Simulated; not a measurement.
# Sc5Al: a closer look at a trial structure, part 2 of 4

Aim: for this structure of Sc5Al, compute bands, density of states and charges, tighten the relaxation, compute its phonons and repeat the electronic structure at other levels of theory.

DFT PBE, scalar-relativistic, plane waves, PAW.

### Step 3. A stricter relaxation, on the response runs' mesh and smearing

input.yaml

```yaml
crystal:
  lattice:
    - [3.2518098717, 0.0, 0.0]
    - [0.0, 3.2518098717, 0.0]
    - [0.0, 0.0, 13.0465354508]
  atoms:
    - { symbol: Sc, position: [0.0, 0.0, 0.6434032611] }
    - { symbol: Sc, position: [0.5, 0.5, 0.8223780664] }
    - { symbol: Sc, position: [0.0, 0.0, 0.0] }
    - { symbol: Sc, position: [0.5, 0.5, 0.1776219336] }
    - { symbol: Sc, position: [0.0, 0.0, 0.3565967389] }
    - { symbol: Al, position: [0.5, 0.5, 0.5] }
basis:
  ecutwfc: 420
kpoints:
  mp_grid: { grid: [12, 12, 4] }
hamiltonian:
  xc: pbe
scf:
  occupations: { method: fermi_dirac, width: 0.15 }
output:
  forces: true
  stress: true
  eigenvalues: true
relax:
  adjacent_minimum: "off"
  f_tol: 0.001
  max_steps: 60
  cell: { stress_tol: 0.01 }
```

Launch:

```console
> dft run input.yaml --threads 1 --pin off --max-ram 2560MiB --backend cpu --events-out ev --progress --plain --runs-dir out
```

The program printed:

```text
Warning: RAYON_NUM_THREADS=1 ignored (pool sized by the plan → 1); use --threads N
band count auto-derived: 37 (N_el = 58.0; filled up to band 29; 35 by the electrons, moments and atoms)
Engine: dft, aarch64-unknown-linux-gnu
Pseudopotentials: kind: paw
Pseudopotential: Sc, paw, valence charge 11, recommended cutoff 420 eV (normal), Sc.paw
Pseudopotential: Al, paw, valence charge 3, recommended cutoff 420 eV (normal), Al.paw
Functional definition: PBE
  parameter kappa = 0.804
  parameter beta = 0.06672455060314922
  exchange = pbe_x(kappa = kappa, mu = beta*pi^2/3)
  correlation = pbe_c(beta = beta)
Crystal: 6 atoms, lattice volume = 137.958 Å³
Basis set: ecut = 420 eV, 2723 PW (Γ), exchange–correlation on 48×48×180 points (8 copies of the dense FFT grid, shifted against one another)
Bands: 37, of which v1, the nominal top of the filled ones, is band 29 counted from 1 (28 counted from 0)
Symmetry: 16 space group operations
Space group: P4/mmm (ITA 123), of the structure as read, at distance tolerance 5.2e-5 Å
k-points: 84 of 576
Non-local potential: Sc, projectors of the file, l = 0: 3, l = 1: 2, l = 2: 3, l = 3: 1
Non-local potential: Al, projectors of the file, l = 0: 2, l = 1: 2, l = 2: 1
PAW form: soft (Blöchl's): semilocal exchange-correlation on the pseudo side does not see the compensation charge
PAW one-centre angular grid: Sc, 590 points (default); XC on 64 Gauss nodes
PAW one-centre angular grid: Al, 110 points (default); XC on 64 Gauss nodes
Initial density: superposition of atomic densities (neutral atoms: chi_scale 0, normalization atom), corrected by the library's trained network
Initial wavefunctions: pseudopotential atomic-orbital guess
Functional: x = pbe(κ = 0.804, μ = 0.2195149727645171), c = pbe(β = 0.06672455060314922)
SCF iter   1: F=—  HF=-11217.666848 eV  |F-HF|=—  |Δ(HF+E_count)|=         —  Δρ=4.21e-3  dr2=2.57e-1  ethr=1.77e-3  ⟨swp⟩=6.0  Hψ=12665  notcnv=0
preconditioner: auto → Kerker (q_TF=auto, 2.361 Å⁻¹)  [metal: Δε(μ)=0.001 eV  Ē_g=2.757 eV  σ=0.150 eV  W_gap=0.00  n_scr=28 (ndim 8)  ℏωp=13.4 eV  f_vac=0.000  D(μ)=8.37/eV (n_scr^D=84)]
SCF iter   2: F=—  HF=-11217.659674 eV  |F-HF|=—  |Δ(HF+E_count)|=   7.17e-3  Δρ=1.87e-3  dr2=5.47e-2  ethr=4.44e-4  ⟨swp⟩=1.0  Hψ=3780  notcnv=0
SCF iter   3: F=—  HF=-11217.658157 eV  |F-HF|=—  |Δ(HF+E_count)|=   1.52e-3  Δρ=4.02e-4  dr2=5.51e-4  ethr=9.43e-5  ⟨swp⟩=1.1  Hψ=3120  notcnv=0
SCF iter   4: F=—  HF=-11217.658124 eV  |F-HF|=—  |Δ(HF+E_count)|=   3.29e-5  Δρ=1.55e-4  dr2=1.58e-4  ethr=9.50e-7  ⟨swp⟩=2.0  Hψ=4014  notcnv=0
SCF iter   5: F=—  HF=-11217.658116 eV  |F-HF|=—  |Δ(HF+E_count)|=   7.96e-6  Δρ=4.40e-5  dr2=1.38e-5  ethr=2.73e-7  ⟨swp⟩=1.0  Hψ=3108  notcnv=0
SCF iter   6: F=—  HF=-11217.658009 eV  |F-HF|=—  |Δ(HF+E_count)|=   1.07e-4  Δρ=1.07e-5  dr2=3.45e-7  ethr=2.38e-8  ⟨swp⟩=1.9  Hψ=3527  notcnv=0
SCF iter   7: F=-11217.658009 eV  HF=-11217.658009 eV  |F-HF|=3.46e-9  |Δ(HF+E_count)|=   3.20e-8  Δρ=2.05e-6  dr2=6.95e-9  ethr=1.72e-10  ⟨swp⟩=5.9  Hψ=10580  notcnv=0
SCF 1 converged in 7 iterations: F = -11217.658009 eV  dr2 = 6.95e-9
relax step   1: F+E_penalty+E_count = -11217.65800934 eV  Δ(F+E_penalty+E_count) = +0.000e0 eV  max|allowed force component| = 3.596e-2 eV/Å  Δτ_max = 0.0000 Å  P = +0.393 GPa  Ω = 137.958 Å³  (7 SCF iters, dr2 threshold 1.00e-7 eV, accepted)
Crystal: 6 atoms, lattice volume = 139.300 Å³
Basis set: ecut = 420 eV, 2739 PW (Γ), exchange–correlation on 48×48×180 points (8 copies of the dense FFT grid, shifted against one another)
Initial density: handed on by an earlier stage of this run
Initial wavefunctions: those handed on with the density
iter 1 solved again at ethr=2.40e-4 eV; its pass at ethr=3.10e-3 eV (dr2=1.39e-1 eV) is discarded
SCF iter   1: F=—  HF=-11217.662603 eV  |F-HF|=—  |Δ(HF+E_count)|=         —  Δρ=2.42e-3  dr2=1.36e-1  ethr=2.40e-4  ⟨swp⟩=1.0  Hψ=13357  notcnv=0
preconditioner: auto → Kerker (q_TF=auto, 2.358 Å⁻¹)  [metal: Δε(μ)=0.003 eV  Ē_g=2.746 eV  σ=0.150 eV  W_gap=0.00  n_scr=28 (ndim 8)  ℏωp=13.3 eV  f_vac=0.000  D(μ)=8.55/eV (n_scr^D=84)]
SCF iter   2: F=—  HF=-11217.659752 eV  |F-HF|=—  |Δ(HF+E_count)|=   2.85e-3  Δρ=8.37e-4  dr2=2.05e-2  ethr=2.34e-4  ⟨swp⟩=1.0  Hψ=3108  notcnv=0
SCF iter   3: F=—  HF=-11217.659285 eV  |F-HF|=—  |Δ(HF+E_count)|=   4.68e-4  Δρ=1.73e-4  dr2=2.20e-4  ethr=3.53e-5  ⟨swp⟩=1.0  Hψ=3108  notcnv=0
SCF iter   4: F=—  HF=-11217.659185 eV  |F-HF|=—  |Δ(HF+E_count)|=   9.97e-5  Δρ=3.55e-5  dr2=5.42e-6  ethr=3.79e-7  ⟨swp⟩=1.8  Hψ=3585  notcnv=0
iter 5 did not close the SCF: its close was put off for the readings that it lacked (scf_convergence_deferred on its scf_iter line)
SCF iter   5: F=-11217.659184 eV  HF=-11217.659184 eV  |F-HF|=7.60e-8  |Δ(HF+E_count)|=   4.80e-7  Δρ=9.14e-6  dr2=1.30e-7  ethr=9.34e-9  ⟨swp⟩=2.0  Hψ=4224  notcnv=0
SCF iter   6: F=-11217.659184 eV  HF=-11217.659184 eV  |F-HF|=1.28e-8  |Δ(HF+E_count)|=   2.32e-8  Δρ=2.31e-6  dr2=1.80e-8  ethr=2.25e-10  ⟨swp⟩=3.5  Hψ=10655  notcnv=0
the search or the solves at the SCF's close seem to have found levels that the self-consistency loop had missed (the run counts 1). By its estimate they hold 3.73e-8 electrons. The energies and the density leave them out; if the run goes on with those levels, later outputs use occupations computed again with them
SCF 2 converged in 6 iterations: F = -11217.659184 eV  dr2 = 1.80e-8
relax step   2: F+E_penalty+E_count = -11217.65918434 eV  Δ(F+E_penalty+E_count) = -1.175e-3 eV  max|allowed force component| = 1.100e-2 eV/Å  Δτ_max = 0.0158 Å  P = -0.149 GPa  Ω = 139.300 Å³  energy of the carried Pulay correction = -2.412e-4 eV  (6 SCF iters, dr2 threshold 5.00e-7 eV, accepted)
Crystal: 6 atoms, lattice volume = 138.935 Å³
iter 1 solved again at ethr=1.26e-5 eV; its pass at ethr=3.10e-3 eV (dr2=7.31e-3 eV) is discarded
SCF iter   1: F=—  HF=-11217.659755 eV  |F-HF|=—  |Δ(HF+E_count)|=         —  Δρ=5.59e-4  dr2=7.31e-3  ethr=1.26e-5  ⟨swp⟩=1.1  Hψ=12756  notcnv=0
preconditioner: auto → Kerker (q_TF=auto, 2.359 Å⁻¹)  [metal: Δε(μ)=0.001 eV  Ē_g=2.745 eV  σ=0.150 eV  W_gap=0.00  n_scr=28 (ndim 8)  ℏωp=13.4 eV  f_vac=0.000  D(μ)=8.50/eV (n_scr^D=84)]
SCF iter   2: F=—  HF=-11217.659605 eV  |F-HF|=—  |Δ(HF+E_count)|=   1.49e-4  Δρ=1.94e-4  dr2=1.13e-3  ethr=1.26e-5  ⟨swp⟩=1.0  Hψ=3108  notcnv=0
SCF iter   3: F=—  HF=-11217.659580 eV  |F-HF|=—  |Δ(HF+E_count)|=   2.55e-5  Δρ=4.05e-5  dr2=1.29e-5  ethr=1.94e-6  ⟨swp⟩=1.0  Hψ=3108  notcnv=0
SCF iter   4: F=—  HF=-11217.659482 eV  |F-HF|=—  |Δ(HF+E_count)|=   9.84e-5  Δρ=8.28e-6  dr2=3.40e-7  ethr=2.23e-8  ⟨swp⟩=1.9  Hψ=3621  notcnv=0
iter 5 did not close the SCF: its close was put off for the readings that it lacked (scf_convergence_deferred on its scf_iter line)
SCF iter   5: F=-11217.659482 eV  HF=-11217.659482 eV  |F-HF|=4.67e-9  |Δ(HF+E_count)|=   2.46e-8  Δρ=2.13e-6  dr2=7.91e-9  ethr=5.86e-10  ⟨swp⟩=2.0  Hψ=4187  notcnv=0
SCF iter   6: F=-11217.659482 eV  HF=-11217.659482 eV  |F-HF|=6.17e-10  |Δ(HF+E_count)|=   1.28e-9  Δρ=5.48e-7  dr2=9.72e-10  ethr=1.36e-11  ⟨swp⟩=1.8  Hψ=8765  notcnv=0
SCF 3 converged in 6 iterations: F = -11217.659482 eV  dr2 = 9.72e-10
relax step   3: F+E_penalty+E_count = -11217.65948159 eV  Δ(F+E_penalty+E_count) = -2.972e-4 eV  max|allowed force component| = 5.800e-4 eV/Å  Δτ_max = 0.0037 Å  P = -0.003 GPa  Ω = 138.935 Å³  energy of the carried Pulay correction = -1.758e-4 eV  (6 SCF iters, dr2 threshold 7.02e-8 eV, accepted)
Crystal: 6 atoms, lattice volume = 138.913 Å³
iter 1 solved again at ethr=1.07e-7 eV; its pass at ethr=3.10e-3 eV (dr2=6.21e-5 eV) is discarded
SCF iter   1: F=—  HF=-11217.659597 eV  |F-HF|=—  |Δ(HF+E_count)|=         —  Δρ=5.77e-5  dr2=6.15e-5  ethr=1.07e-7  ⟨swp⟩=2.1  Hψ=15417  notcnv=0
preconditioner: auto → Kerker (q_TF=auto, 2.359 Å⁻¹)  [metal: Δε(μ)=0.007 eV  Ē_g=2.745 eV  σ=0.150 eV  W_gap=0.01  n_scr=28 (ndim 8)  ℏωp=13.4 eV  f_vac=0.000  D(μ)=8.50/eV (n_scr^D=84)]
SCF iter   2: F=—  HF=-11217.659511 eV  |F-HF|=—  |Δ(HF+E_count)|=   8.62e-5  Δρ=2.59e-5  dr2=1.02e-5  ethr=1.06e-7  ⟨swp⟩=1.0  Hψ=3108  notcnv=0
SCF iter   3: F=—  HF=-11217.659505 eV  |F-HF|=—  |Δ(HF+E_count)|=   5.95e-6  Δρ=7.88e-6  dr2=2.11e-7  ethr=1.75e-8  ⟨swp⟩=1.0  Hψ=3108  notcnv=0
SCF iter   4: F=—  HF=-11217.659504 eV  |F-HF|=—  |Δ(HF+E_count)|=   9.78e-7  Δρ=1.41e-6  dr2=4.57e-9  ethr=3.64e-10  ⟨swp⟩=1.9  Hψ=3352  notcnv=0
iter 5 did not close the SCF: its close was put off for the readings that it lacked (scf_convergence_deferred on its scf_iter line)
SCF iter   5: F=-11217.659504 eV  HF=-11217.659504 eV  |F-HF|=1.46e-11  |Δ(HF+E_count)|=  4.26e-10  Δρ=3.80e-7  dr2=1.43e-10  ethr=7.88e-12  ⟨swp⟩=2.3  Hψ=4719  notcnv=0
SCF iter   6: F=-11217.659504 eV  HF=-11217.659504 eV  |F-HF|=1.09e-11  |Δ(HF+E_count)|=  1.82e-11  Δρ=9.95e-8  dr2=1.86e-11  ethr=1.00e-12  ⟨swp⟩=1.4  Hψ=8274  notcnv=0
SCF 4 converged in 6 iterations: F = -11217.659504 eV  dr2 = 1.86e-11
relax step   4: F+E_penalty+E_count = -11217.65950406 eV  Δ(F+E_penalty+E_count) = -2.247e-5 eV  max|allowed force component| = 1.607e-4 eV/Å  Δτ_max = 0.0003 Å  P = +0.005 GPa  Ω = 138.913 Å³  energy of the carried Pulay correction = -1.719e-4 eV  (6 SCF iters, dr2 threshold 1.95e-9 eV, accepted)
Crystal: 6 atoms, lattice volume = 138.922 Å³
iter 1 solved again at ethr=2.16e-8 eV; its pass at ethr=3.10e-3 eV (dr2=1.25e-5 eV) is discarded
SCF iter   1: F=—  HF=-11217.659613 eV  |F-HF|=—  |Δ(HF+E_count)|=         —  Δρ=7.29e-5  dr2=9.85e-6  ethr=2.16e-8  ⟨swp⟩=2.9  Hψ=15923  notcnv=0
preconditioner: auto → Kerker (q_TF=auto, 2.359 Å⁻¹)  [metal: Δε(μ)=0.008 eV  Ē_g=2.744 eV  σ=0.150 eV  W_gap=0.01  n_scr=28 (ndim 8)  ℏωp=13.4 eV  f_vac=0.000  D(μ)=8.50/eV (n_scr^D=84)]
SCF iter   2: F=—  HF=-11217.659523 eV  |F-HF|=—  |Δ(HF+E_count)|=   9.00e-5  Δρ=4.67e-5  dr2=3.54e-6  ethr=1.70e-8  ⟨swp⟩=1.0  Hψ=3108  notcnv=0
SCF iter   3: F=—  HF=-11217.659523 eV  |F-HF|=—  |Δ(HF+E_count)|=   6.78e-7  Δρ=7.50e-6  dr2=9.78e-8  ethr=6.11e-9  ⟨swp⟩=1.2  Hψ=3134  notcnv=0
SCF iter   4: F=—  HF=-11217.659523 eV  |F-HF|=—  |Δ(HF+E_count)|=   4.30e-9  Δρ=1.62e-6  dr2=2.24e-9  ethr=1.69e-10  ⟨swp⟩=1.9  Hψ=3520  notcnv=0
iter 5 did not close the SCF: its close was put off for the readings that it lacked (scf_convergence_deferred on its scf_iter line)
SCF iter   5: F=-11217.659523 eV  HF=-11217.659523 eV  |F-HF|=6.73e-11  |Δ(HF+E_count)|=  3.64e-10  Δρ=3.95e-7  dr2=1.92e-10  ethr=3.86e-12  ⟨swp⟩=2.9  Hψ=6064  notcnv=0
SCF iter   6: F=-11217.659523 eV  HF=-11217.659523 eV  |F-HF|=9.09e-12  |Δ(HF+E_count)|=  1.09e-11  Δρ=8.16e-8  dr2=1.37e-11  ethr=1.00e-12  ⟨swp⟩=1.9  Hψ=7911  notcnv=0
SCF 5 converged in 6 iterations: F = -11217.659523 eV  dr2 = 1.37e-11
relax step   5: F+E_penalty+E_count = -11217.65952266 eV  Δ(F+E_penalty+E_count) = -1.861e-5 eV  max|allowed force component| = 5.059e-5 eV/Å  Δτ_max = 0.0001 Å  P = +0.001 GPa  Ω = 138.922 Å³  energy of the carried Pulay correction = -1.735e-4 eV  (6 SCF iters, dr2 threshold 1.94e-9 eV, accepted)
Initial wavefunctions: pseudopotential atomic-orbital guess (no wavefunctions were taken with the density)
iter 1 solved again at ethr=5.20e-6 eV; its pass at ethr=3.10e-3 eV (dr2=3.02e-3 eV) is discarded
SCF iter   1: F=—  HF=-11217.659793 eV  |F-HF|=—  |Δ(HF+E_count)|=         —  Δρ=1.06e-5  dr2=3.64e-8  ethr=5.20e-6  ⟨swp⟩=2.6  Hψ=17459  notcnv=0
eigensolver tolerance schedule: the retry pair's looser diagonalisation over-reported the residual by 82837.69 of it (diagonalisation noise at an unbounded share of the residual, at the tolerance the schedule requests for it); recorded, not acted on — ethr = c·dr2/N_el stays at c = 1.0e-1
SCF iter   2: F=—  HF=-11217.659704 eV  |F-HF|=—  |Δ(HF+E_count)|=   8.86e-5  Δρ=7.24e-6  dr2=1.22e-8  ethr=6.28e-11  ⟨swp⟩=3.3  Hψ=8795  notcnv=0
SCF iter   3: F=—  HF=-11217.659704 eV  |F-HF|=—  |Δ(HF+E_count)|=   3.62e-8  Δρ=3.16e-6  dr2=2.88e-9  ethr=2.10e-11  ⟨swp⟩=1.0  Hψ=3108  notcnv=0
SCF iter   4: F=—  HF=-11217.659704 eV  |F-HF|=—  |Δ(HF+E_count)|=   6.94e-9  Δρ=3.47e-7  dr2=1.62e-10  ethr=4.97e-12  ⟨swp⟩=2.1  Hψ=3595  notcnv=0
SCF iter   5: F=—  HF=-11217.659704 eV  |F-HF|=—  |Δ(HF+E_count)|=  9.09e-12  Δρ=1.38e-7  dr2=3.89e-11  ethr=1.00e-12  ⟨swp⟩=1.0  Hψ=3128  notcnv=0
SCF iter   6: F=—  HF=-11217.659704 eV  |F-HF|=—  |Δ(HF+E_count)|=  9.09e-12  Δρ=3.78e-8  dr2=3.07e-12  ethr=1.00e-12  ⟨swp⟩=1.0  Hψ=3108  notcnv=0
iter 7 did not close the SCF: its close was put off for the readings that it lacked (scf_convergence_deferred on its scf_iter line)
SCF iter   7: F=-11217.659704 eV  HF=-11217.659704 eV  |F-HF|=1.82e-12  |Δ(HF+E_count)|=    0.00e0  Δρ=1.53e-8  dr2=4.35e-13  ethr=1.00e-12  ⟨swp⟩=1.0  Hψ=3108  notcnv=0
iter 8 did not close the SCF: its close was put off for the readings that it lacked (scf_convergence_deferred on its scf_iter line)
SCF iter   8: F=-11217.659704 eV  HF=-11217.659704 eV  |F-HF|=3.64e-12  |Δ(HF+E_count)|=    0.00e0  Δρ=2.74e-9  dr2=9.56e-15  ethr=1.00e-12  ⟨swp⟩=1.0  Hψ=3108  notcnv=0
iter 9 did not close the SCF: its close was put off for the readings that it lacked (scf_convergence_deferred on its scf_iter line)
SCF iter   9: F=-11217.659704 eV  HF=-11217.659704 eV  |F-HF|=3.64e-12  |Δ(HF+E_count)|=  1.82e-12  Δρ=1.19e-9  dr2=3.97e-15  ethr=1.00e-12  ⟨swp⟩=1.0  Hψ=3108  notcnv=0
iter 10 did not close the SCF: its close was put off for the readings that it lacked (scf_convergence_deferred on its scf_iter line)
SCF iter  10: F=-11217.659704 eV  HF=-11217.659704 eV  |F-HF|=1.82e-12  |Δ(HF+E_count)|=  3.64e-12  Δρ=3.59e-10  dr2=3.91e-16  ethr=1.00e-12  ⟨swp⟩=1.0  Hψ=3108  notcnv=0
SCF iter  11: F=-11217.659704 eV  HF=-11217.659704 eV  |F-HF|=1.82e-12  |Δ(HF+E_count)|=  3.64e-12  Δρ=5.81e-11  dr2=1.01e-17  ethr=1.00e-12  ⟨swp⟩=1.2  Hψ=6602  notcnv=0
SCF 6 converged in 11 iterations: F = -11217.659704 eV  dr2 = 1.01e-17
relax step   6: F+E_penalty+E_count = -11217.65970433 eV  Δ(F+E_penalty+E_count) = -1.817e-4 eV  max|allowed force component| = 4.411e-5 eV/Å  Δτ_max = 0.0000 Å  P = +0.001 GPa  Ω = 138.922 Å³  stress off target by 5.15e-3 GPa  SCF on the basis re-selected at this cell (its energy is not comparable with the rows above)  (11 SCF iters)
basis re-selected at this cell: Δ(F+E_penalty+E_count) = -1.817e-4 eV, ΔP = +0.000 GPa vs the last step (what re-selecting the basis moved, of the pressure what is left beyond the Pulay correction that the steps carried, after the strain that the cell walked since its last selection, with what the two solves' SCF thresholds leave and, on support functions, any second-order correction that the steps lacked; it is no measure of the basis error at this ecutwfc). This SCF's stress stands 5.15e-3 GPa from its target on what of the cell is left free (relax.cell.stress_tol is 1.00e-2 GPa) and its largest allowed force component is 4.41e-5 eV/Å (relax.f_tol is 1.00e-3 eV/Å): within both
SCF converged after 11 iterations
Free energy (F): -11217.659704 eV
Harris-Foulkes:  -11217.659704 eV  (|F-HF|=1.82e-12)
Internal energy: -11217.034625 eV  (E = F + TS)
E sigma→0 (E₀):  -11217.347164 eV
Entropy (-TS):   -0.625080 eV (-104.180 meV/atom)
Fermi energy:    9.155278 eV
--- Per-component energies (eV) ---
  E_band       = -836.318879
  E_kinetic    = 1324.690393
  E_local      = -4516.846659  (includes V_loc(G=0)·N_el)
  E_nonlocal   = 426.648339
  E_hartree    = 1593.099557
  E_xc         = -560.022736
  E_vxc        = -672.873857  (∫ρ·V_xc dr)
  E_paw        = -5244.981955  (= ΣΔE_a)
  E_vpaw       = -584.136260  (= ΣTr[D̂ρ^β])
  E_aug_tail   = 0.000050  (compensation charges beyond the density's cutoff)
  E_ewald      = -4239.621615
  E_smearing   = -0.625080  (= −TS)
  E_closure    = 0.000000  (closes the sum)
  Σ components = -11217.659704   (vs F -11217.659704, Δ=0.00e0)
--- Forces (eV/Å), atoms counted from 1 ---
  atom   1  Sc     0.00000000     0.00000000     0.00004411
  atom   2  Sc    -0.00000000    -0.00000000    -0.00002366
  atom   3  Sc     0.00000000     0.00000000     0.00000000
  atom   4  Sc     0.00000000     0.00000000     0.00002366
  atom   5  Sc    -0.00000000    -0.00000000    -0.00004411
  atom   6  Al    -0.00000000     0.00000000     0.00000000
  max |Σ_I F_I| component: 2.22e-31 eV/Å
--- Stress (GPa, compression-positive) ---
       -0.001171       0.000000      -0.000000
        0.000000      -0.001171      -0.000000
       -0.000000      -0.000000       0.005155
  P = ⅓ Tr σ = 0.0009 GPa (0.009 kbar)
--- Band table (eV; the first three rows and the last of 84) ---
  k-point 0: bands = ["-40.2902", "-40.2835", "-40.2706", "-40.2313", "-40.2178", "-19.0437", "-19.0072", "-18.9119", "-18.8308", "-18.8308", "-18.8138", "-18.8137", "-18.8137", "-18.7902", "-18.7902", "-18.7395", "-18.7395", "-18.7304", "-18.7136", "-18.7136", "1.7996", "4.4184", "4.6309", "6.4823", "6.8260", "7.9246", "8.6313", "8.9905", "9.2689", "10.0161", "10.4232", "10.5134", "10.5930", "10.8387", "10.8387", "10.8691", "10.8820"]
  k-point 1: bands = ["-40.2897", "-40.2843", "-40.2702", "-40.2314", "-40.2178", "-19.0482", "-18.9971", "-18.9216", "-18.8304", "-18.8304", "-18.8146", "-18.8146", "-18.8078", "-18.7895", "-18.7895", "-18.7398", "-18.7398", "-18.7323", "-18.7135", "-18.7135", "1.8013", "4.2351", "4.9590", "6.0483", "7.1546", "7.9059", "8.6518", "8.9146", "9.3644", "9.9447", "10.4551", "10.4604", "10.5972", "10.7634", "10.7634", "10.9627", "11.0179"]
  k-point 2: bands = ["-40.2892", "-40.2851", "-40.2698", "-40.2315", "-40.2177", "-19.0516", "-18.9862", "-18.9327", "-18.8300", "-18.8300", "-18.8154", "-18.8154", "-18.8021", "-18.7889", "-18.7889", "-18.7401", "-18.7401", "-18.7345", "-18.7133", "-18.7133", "1.8030", "4.1450", "5.4438", "5.5077", "7.3490", "7.8786", "8.6813", "8.8473", "9.4558", "9.8652", "10.4660", "10.4815", "10.5297", "10.7322", "10.7322", "11.1301", "11.2064"]
  k-point 83: bands = ["-40.2363", "-40.2346", "-40.2210", "-40.1979", "-40.1978", "-19.0564", "-19.0564", "-19.0278", "-19.0278", "-18.9816", "-18.9816", "-18.9131", "-18.9131", "-18.8934", "-18.8685", "-18.8685", "-18.8667", "-18.8539", "-18.8262", "-18.8242", "6.2417", "7.3408", "7.3408", "7.4277", "7.8504", "8.1413", "8.1454", "8.7180", "8.7180", "9.0105", "9.0105", "9.9428", "9.9428", "9.9857", "10.3248", "10.3248", "10.9347"]
--- Relaxed structure (5 steps of the walk, 5 accepted, 1 SCFs on fresh bases) ---
  F+E_penalty+E_count = -11217.65970433 eV   max|allowed force component| = 4.411e-5 eV/Å   (the final SCF, on the basis selected at the relaxed cell)
  cell:  # Å, volume = 138.9224 Å³
    - [3.2546715249609934, -2.8028436726697194e-34, 1.8426812581646276e-33]
    - [-1.5908031655693e-34, 3.2546715249609934, 2.2725759508132856e-35]
    - [7.392993045591796e-33, 9.117766375258849e-35, 13.114689488401348]
  atoms:
    - { symbol: Sc, position: [2.7257238277325618e-34, -7.326182377388063e-37, 0.6430411639973593] }
    - { symbol: Sc, position: [0.5, 0.5, 0.8214688653544552] }
    - { symbol: Sc, position: [-1.4968161893082434e-33, -1.600192466640021e-35, -1.7313060118753316e-20] }
    - { symbol: Sc, position: [0.5, 0.5, 0.17853113464554513] }
    - { symbol: Sc, position: [3.7806952197303864e-34, -7.32618237738805e-37, 0.35695883600264094] }
    - { symbol: Al, position: [0.5, 0.5, 0.5] }
```

Wall time 2.7 min (1 thread of Arm Neoverse V1, shared host); peak memory 0.59 GiB.

The steps of the relaxation:

| step | energy from step 1 (eV/cell) | largest force component (eV/Å) | pressure (GPa) | volume (Å³) |
| --- | --- | --- | --- | --- |
| 1 | 0.0000 | 0.0360 | 0.39 | 137.96 |
| 2 | -0.0012 | 0.0110 | -0.15 | 139.30 |
| 3 | -0.0015 | 0.0006 | 0.00 | 138.94 |
| 4 | -0.0015 | 0.0002 | 0.00 | 138.91 |
| 5 | -0.0015 | 0.0001 | 0.00 | 138.92 |
| 6 | -0.0017 | 0.0000 | 0.00 | 138.92 |

Step 1 is the start. Step 6 repeats the geometry before it on a plane-wave basis chosen anew for that cell, so its energy need not be comparable with the rows above.

|  | before | after | change |
| --- | --- | --- | --- |
| a (Å) | 3.252 | 3.255 | +0.1 % |
| b (Å) | 3.252 | 3.255 | +0.1 % |
| c (Å) | 13.047 | 13.115 | +0.5 % |
| volume (Å³/atom) | 22.99 | 23.15 | +0.7 % |
| shortest distance (Å) | 2.964 | 2.969 | +0.2 % |
| space group (0.01 Å) | P4/mmm | P4/mmm | same |

The run keeps the 16 symmetry operations of the start, so it could not have lowered the symmetry.

[end of part 2 of 4]
